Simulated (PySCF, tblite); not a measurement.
**C6H10BN: geometry, infrared bands and NMR shifts**

What infrared bands and NMR shifts should C6H10BN (`BN1C=C/C(=C/C)C1`) show?

The runs use tblite 0.8.0 and PySCF 2.14.0, with density-fitted response routines of our own; the level of theory stands in each step. All values are computed, except where a source is named. Atoms count from 0, in the outputs and in this text.

## (1) The starting structure

18 atoms, charge 0, multiplicity 1; geometry from: force field or distance geometry start.

Bonds of the start (Å): B0–N1 1.54, N1–C2 1.41, C2–C3 1.34, C3–C4 1.47, C4–C5 1.32, C5–C6 1.48, C4–C7 1.48, C7–N1 1.46, B0–H8 1.19, B0–H9 1.18, C2–H10 1.07, C3–H11 1.09, C5–H12 1.08, C6–H13 1.10, C6–H14 1.13, C6–H15 1.09, C7–H16 1.12, C7–H17 1.09.

## (2) Relaxing the molecule with GFN2-xTB

Job settings and geometry (Å):

```
{"job": {"kind": "relax", "xc": "GFN2-xTB", "basis": "xTB"}, "charge": 0, "multiplicity": 1}
B      2.973700    -0.682400    -0.062800
N      1.611400     0.025100    -0.148200
C      1.487600     1.423200    -0.306600
C      0.188300     1.737100    -0.437900
C     -0.635700     0.527000    -0.337000
C     -1.942500     0.457800    -0.498400
C     -2.573300    -0.874300    -0.370200
C      0.294400    -0.594000    -0.049200
H      3.023900    -1.853100     0.154800
H      3.834900    -0.288700    -0.765600
H      2.295500     2.124500    -0.338900
H     -0.256800     2.719600    -0.571300
H     -2.568600     1.315900    -0.697400
H     -3.440300    -0.789900     0.300200
H     -1.865800    -1.597400     0.122500
H     -2.830000    -1.273700    -1.348700
H      0.227700    -1.348600    -0.871700
H      0.166800    -1.021700     0.949900
```

On the command line:

```bash
$ OMP_NUM_THREADS=1 python probes_run.py task.json out
```

This one command runs all jobs of the session in turn.

What it wrote:

```text
step      E/eV     max force
  0    -600.79797    4.074
  1    -601.19560    1.688
  2    -601.32298    1.333
  3    -601.41275    0.895
  4    -601.47689    0.667
  5    -601.50761    0.517
  6    -601.54241    0.408
  7    -601.56438    0.408
  8    -601.58509    0.365
  9    -601.59815    0.293
 10    -601.61068    0.324
 11    -601.62185    0.294
 12    -601.63182    0.272
 13    -601.63960    0.274
 14    -601.64637    0.233
 15    -601.65422    0.264
 16    -601.66308    0.254
 17    -601.67148    0.234
 18    -601.67844    0.176
 19    -601.68255    0.124
 20    -601.68446    0.081
 21    -601.68570    0.079
 22    -601.68689    0.077
 23    -601.68800    0.076
 24    -601.68889    0.059
 25    -601.68961    0.056
 26    -601.69038    0.070
 27    -601.69122    0.075
 28    -601.69192    0.058
 29    -601.69239    0.048
 30    -601.69276    0.047
 31    -601.69318    0.046
 32    -601.69370    0.051
 33    -601.69427    0.054
 34    -601.69488    0.055
 35    -601.69551    0.065
 36    -601.69612    0.076
 37    -601.69663    0.048
 38    -601.69703    0.051
 39    -601.69742    0.049
 40    -601.69786    0.045
 41    -601.69831    0.057
 42    -601.69865    0.037
 43    -601.69889    0.040
 44    -601.69911    0.038
 45    -601.69933    0.038
 46    -601.69955    0.042
 47    -601.69975    0.041
 48    -601.69997    0.038
 49    -601.70024    0.055
 50    -601.70055    0.057
 51    -601.70087    0.039
 52    -601.70115    0.037
 53    -601.70139    0.037
 54    -601.70161    0.044
 55    -601.70180    0.030
 56    -601.70193    0.029
 57    -601.70202    0.023
 58    -601.70209    0.023
 59    -601.70216    0.022
 60    -601.70225    0.025
 61    -601.70237    0.029
 62    -601.70250    0.028
 63    -601.70265    0.029
 64    -601.70280    0.030
 65    -601.70297    0.031
 66    -601.70316    0.035
 67    -601.70339    0.047
 68    -601.70363    0.044
 69    -601.70382    0.037
 70    -601.70392    0.027
 71    -601.70397    0.014
 72    -601.70401    0.013
 73    -601.70403    0.009
```

Along the way: (not every step is listed)

| step | energy from step 0 (eV) | largest force (eV/Å) |
| --- | --- | --- |
| 0 | 0.0000 | 4.0738 |
| 1 | -0.3976 | 1.6884 |
| 2 | -0.5250 | 1.3326 |
| 3 | -0.6148 | 0.8948 |
| 4 | -0.6789 | 0.6671 |
| 5 | -0.7096 | 0.5169 |
| 6 | -0.7444 | 0.4080 |
| 7 | -0.7664 | 0.4078 |
| 8 | -0.7871 | 0.3651 |
| 14 | -0.8484 | 0.2334 |
| 20 | -0.8865 | 0.0810 |
| 26 | -0.8924 | 0.0696 |
| 32 | -0.8957 | 0.0505 |
| 38 | -0.8991 | 0.0509 |
| 44 | -0.9011 | 0.0381 |
| 50 | -0.9026 | 0.0575 |
| 56 | -0.9040 | 0.0293 |
| 62 | -0.9045 | 0.0277 |
| 68 | -0.9057 | 0.0435 |
| 69 | -0.9058 | 0.0371 |
| 70 | -0.9060 | 0.0270 |
| 71 | -0.9060 | 0.0138 |
| 72 | -0.9060 | 0.0133 |
| 73 | -0.9061 | 0.0088 |

Distances of close pairs at the start and the end, largest changes first:

| bond | before (Å) | after (Å) | change (Å) |
| --- | --- | --- | --- |
| B0–N1 | 1.537 | 1.388 | -0.149 |
| C6–H14 | 1.125 | 1.087 | -0.038 |
| N1–C2 | 1.412 | 1.384 | -0.029 |
| C4–C7 | 1.485 | 1.511 | +0.026 |
| C7–H16 | 1.118 | 1.094 | -0.024 |
| C3–C4 | 1.467 | 1.446 | -0.021 |
| B0–H8 | 1.192 | 1.171 | -0.021 |
| C4–C5 | 1.319 | 1.334 | +0.015 |

The next job starts from the end point, and lists it.

## (3) Infrared spectrum with GFN2-xTB

Job settings and geometry (Å):

```
{"job": {"kind": "ir", "xc": "GFN2-xTB", "basis": "xTB"}, "charge": 0, "multiplicity": 1}
B      2.938576    -0.622138    -0.096025
N      1.716488     0.023235    -0.228270
C      1.503952     1.377848    -0.413662
C      0.204948     1.698515    -0.507806
C     -0.591772     0.498715    -0.377772
C     -1.921574     0.397704    -0.410827
C     -2.690218    -0.875160    -0.277832
C      0.405393    -0.622066    -0.196868
H      2.949288    -1.783390     0.056429
H      3.922608     0.010032    -0.141523
H      2.354831     2.032971    -0.464765
H     -0.203068     2.679643    -0.653966
H     -2.508281     1.292822    -0.564894
H     -3.562362    -0.726467     0.357553
H     -2.077251    -1.667327     0.144727
H     -3.049116    -1.204301    -1.255041
H      0.331350    -1.360455    -1.001084
H      0.267449    -1.143866     0.755210
```

What it wrote:

```text
mode    cm-1     km/mol
  1      54.9      0.44
  2      96.1      1.41
  3     175.7      0.44
  4     179.6      1.82
  5     298.5      1.02
  6     331.8      1.57
  7     393.7      4.79
  8     457.8      0.29
  9     471.1      0.51
 10     569.5      0.54
 11     573.0      2.01
 12     726.8      0.76
 13     777.7      3.45
 14     822.1      8.14
 15     842.2    133.34
 16     854.6      4.46
 17     879.3     11.95
 18     900.5      5.15
 19     915.0     13.82
 20     964.0      0.38
 21    1013.3     25.72
 22    1029.6      2.18
 23    1083.6      0.88
 24    1119.0      8.96
 25    1152.2      1.94
 26    1158.9      0.73
 27    1191.7     23.93
 28    1225.0     37.78
 29    1259.3      0.46
 30    1311.4      9.95
 31    1320.6     20.28
 32    1404.9      3.19
 33    1449.3     87.87
 34    1452.5    190.29
 35    1484.6      3.13
 36    1488.6      4.43
 37    1601.9     87.54
 38    1715.2      2.41
 39    2619.6    202.09
 40    2652.7    163.44
 41    2920.6     27.85
 42    2949.0     18.09
 43    2974.1     38.07
 44    3014.3     40.59
 45    3040.7     14.03
 46    3068.4     49.18
 47    3134.3     13.70
 48    3162.7     35.15
```

The strongest bands and the atoms that carry them (share of the mass-weighted mode):

| cm⁻¹ | km/mol | atoms |
| --- | --- | --- |
| 842 | 133.3 | H8 36 %, H9 35 %, B0 26 % |
| 1449 | 87.9 | H16 29 %, H17 29 %, N1 21 %, B0 11 % |
| 1452 | 190.3 | N1 34 %, H16 17 %, B0 17 %, H17 17 % |
| 1602 | 87.5 | C2 49 %, C3 43 % |
| 2620 | 202.1 | H8 56 %, H9 40 % |
| 2653 | 163.4 | H9 52 %, H8 37 %, B0 11 % |
| 3014 | 40.6 | H13 89 % |
| 3068 | 49.2 | H12 87 % |

## (4) Chemical shifts: PBE0/pcSseg-1

The job, as its differences from that of step 3:

```diff
@@ -1,2 +1,2 @@
-{"job": {"kind": "ir", "xc": "GFN2-xTB", "basis": "xTB"}, "charge": 0, "multiplicity": 1}
+{"job": {"kind": "nmr", "xc": "PBE0", "basis": "pcSseg-1"}, "charge": 0, "multiplicity": 1}
 B      2.938576    -0.622138    -0.096025
```

Method: GIAO PBE0/pcSseg-1 NMR shielding, non-relativistic, gas phase.

What it wrote:

```text
coarse grid: 14864 points
cycle   1  E = -313.7392000853  dE =  1.189e+00  |g| = 3.885e-01  |ddm| = 3.871e+00
cycle   2  E = -313.7304274647  dE =  8.773e-03  |g| = 4.381e-01  |ddm| = 8.329e-01
cycle   3  E = -313.7785044956  dE = -4.808e-02  |g| = 1.335e-01  |ddm| = 5.329e-01
cycle   4  E = -313.7833261511  dE = -4.822e-03  |g| = 3.508e-02  |ddm| = 1.668e-01
cycle   5  E = -313.7835948636  dE = -2.687e-04  |g| = 1.274e-02  |ddm| = 3.777e-02
cycle   6  E = -313.7836322382  dE = -3.737e-05  |g| = 3.340e-03  |ddm| = 1.268e-02
cycle   7  E = -313.7836345470  dE = -2.309e-06  |g| = 8.744e-04  |ddm| = 2.833e-03
final grid: 143168 points
cycle   8  E = -313.8295189637  dE = -5.167e-05  |g| = 7.841e-03  |ddm| = 4.377e-02
cycle   9  E = -313.8295147992  dE =  4.164e-06  |g| = 9.053e-03  |ddm| = 1.609e-02
cycle  10  E = -313.8295353061  dE = -2.051e-05  |g| = 1.462e-03  |ddm| = 8.781e-03
cycle  11  E = -313.8295357570  dE = -4.510e-07  |g| = 3.638e-04  |ddm| = 1.214e-03
cycle  12  E = -313.8295357839  dE = -2.684e-08  |g| = 1.482e-04  |ddm| = 4.738e-04
cycle  13  E = -313.8295357900  dE = -6.115e-09  |g| = 4.657e-05  |ddm| = 1.938e-04
cycle  14  E = -313.8295357905  dE = -5.083e-10  |g| = 7.575e-06  |ddm| = 4.241e-05
converged SCF energy = -313.8295357905

GIAO shielding tensors (ppm)
atom      isotropic    diamagn.    paramagn.     s11        s22        s33       span
  0 B       64.677     195.014    -130.337     36.625     38.707    118.699     82.075
  1 N       74.315     326.291    -251.976    -58.685    105.927    175.703    234.388
  2 C       34.355     249.542    -215.187    -56.938     51.788    108.216    165.154
  3 C       63.031     251.745    -188.714    -23.962     75.299    137.755    161.718
  4 C       37.479     260.110    -222.632    -59.320     51.596    120.159    179.479
  5 C       71.567     252.748    -181.181    -18.691     75.609    157.784    176.475
  6 C      168.689     248.566     -79.877    155.186    166.918    183.964     28.778
  7 C      129.115     247.402    -118.287    104.403    123.833    159.109     54.705
  8 H       26.809      30.521      -3.712     24.671     26.259     29.497      4.826
  9 H       26.718      29.975      -3.257     24.799     26.587     28.768      3.969
 10 H       24.893      30.201      -5.308     23.551     24.343     26.786      3.234
 11 H       25.802      32.408      -6.606     24.724     25.227     27.457      2.733
 12 H       26.294      32.690      -6.396     23.045     26.407     29.430      6.386
 13 H       29.799      27.984       1.815     25.686     27.543     36.170     10.485
 14 H       30.198      31.389      -1.191     25.745     30.794     34.055      8.310
 15 H       29.726      28.129       1.597     25.708     27.285     36.186     10.478
 16 H       27.121      31.217      -4.095     22.109     28.598     30.657      8.549
 17 H       26.981      31.751      -4.770     22.110     28.366     30.469      8.359
```

It took 35 s on 1 thread of Arm Neoverse V1, shared host; peak memory 0.97 GiB.

The references, computed at this level on geometries of the same kind, shield at (ppm): ¹H TMS 31.72, ¹³C TMS 186.9, ¹⁵N NH3 267.7, ¹¹B BF3·OEt2 100.1. Their shielding less the atom's gives the shift. The references are single molecules in the gas phase, so shifts against H2O, NH3 or PH3 are not on the usual liquid scales. Atoms listed in one row are averaged.

| atoms | environment | σ (ppm) | δ (ppm) | δ scaled to CDCl3 |
| --- | --- | --- | --- | --- |
| C2 | alkene carbon bearing nitrogen | 34.4 | 152.6 | 147.0 |
| C4 | fully substituted alkene carbon | 37.5 | 149.4 | 143.9 |
| C3 | β carbon of an enol-ether or enamine type C=C | 63.0 | 123.9 | 119.0 |
| C5 | alkene CH | 71.6 | 115.4 | 110.7 |
| C7 | allylic sp3 CH2 bonded to N | 129.1 | 57.8 | 54.5 |
| C6 | allylic methyl carbon | 168.7 | 18.2 | 15.9 |
| H10 | hydrogen on an alkene carbon bearing nitrogen | 24.89 | 6.82 | 6.54 |
| H11 | hydrogen on a β carbon of an enol-ether or enamine type C=C | 25.80 | 5.91 | 5.68 |
| H12 | hydrogen on an alkene CH | 26.29 | 5.42 | 5.22 |
| H8, H9 | hydrogen on a boron bonded to N | 26.76 | 4.95 | – |
| H16, H17 | hydrogen on an allylic sp3 CH2 bonded to N | 27.05 | 4.67 | 4.50 |
| H13, H14, H15 | hydrogen on an allylic methyl carbon | 29.91 | 1.81 | 1.81 |
| B0 | boron bonded to N, 2 H | 64.7 | 35.4 | – |
| N1 | enamine nitrogen | 74.3 | 193.4 | – |

The scaled column applies a straight-line fit of computed shieldings to shifts measured in CDCl3 (root-mean-square error 0.16 ppm for H, 1.9 ppm for C).

Charges from the same density, by scheme (e):

| atoms | Mulliken | IAO | Hirshfeld | ESP fit |
| --- | --- | --- | --- | --- |
| B0 | 0.15 | -0.04 | 0.09 | 0.10 |
| N1 | -0.63 | -0.17 | -0.08 | -0.06 |
| C2 | 0.24 | -0.04 | 0.01 | -0.01 |
| C3 | -0.13 | -0.21 | -0.08 | -0.49 |
| C4 | -0.30 | -0.01 | -0.01 | 0.09 |
| C5 | -0.17 | -0.18 | -0.06 | -0.21 |
| C6 | -0.21 | -0.42 | -0.12 | -0.28 |
| C7 | 0.19 | -0.17 | -0.01 | 0.09 |

Mayer bond orders: B0–N1 1.29, N1–C2 1.00, C2–C3 1.68, C3–C4 1.12, C4–C5 1.78, C5–C6 1.08, C4–C7 0.99, C7–N1 0.89.

Ring of atoms N1, C2, C3, C4, C7: NICS(0) -0.6, NICS(1) -2.3, NICS(1)zz -2.4 ppm.

## (5) Outcome

| quantity | value |
| --- | --- |
| strongest single infrared mode (GFN2-xTB) | 2620 cm⁻¹, 202 km/mol |
| zero-point energy (GFN2-xTB) | 91.9 kcal/mol |
| ¹³C shifts against TMS (PBE0/pcSseg-1) | 152.6, 149.4, 123.9, 115.4, 57.8, 18.2 ppm |
| ¹H shifts against TMS (PBE0/pcSseg-1, means over atoms taken as alike) | 6.82, 5.91, 5.42, 4.95, 4.67, 1.81 ppm |
| ¹¹B shifts against BF3·OEt2 (PBE0/pcSseg-1) | 35.4 ppm |
| ¹⁵N shifts against NH3 (PBE0/pcSseg-1) | 193.4 ppm |

What this shows: Over 73 steps the energy fell by 0.906 eV; of the bonded pairs, B0–N1 changed most, 1.537 to 1.388 Å. All 48 modes are real, so the xTB geometry is a minimum. The strongest single mode, at 2620 cm⁻¹, moves mainly H8 and H9. GFN2-xTB is a fitted tight-binding method: band positions and strengths are rough. Its intensities can rank the bands wrongly. At PBE0/pcSseg-1: The widest tensor belongs to N1: span 234 ppm, with a paramagnetic part of -252 ppm.
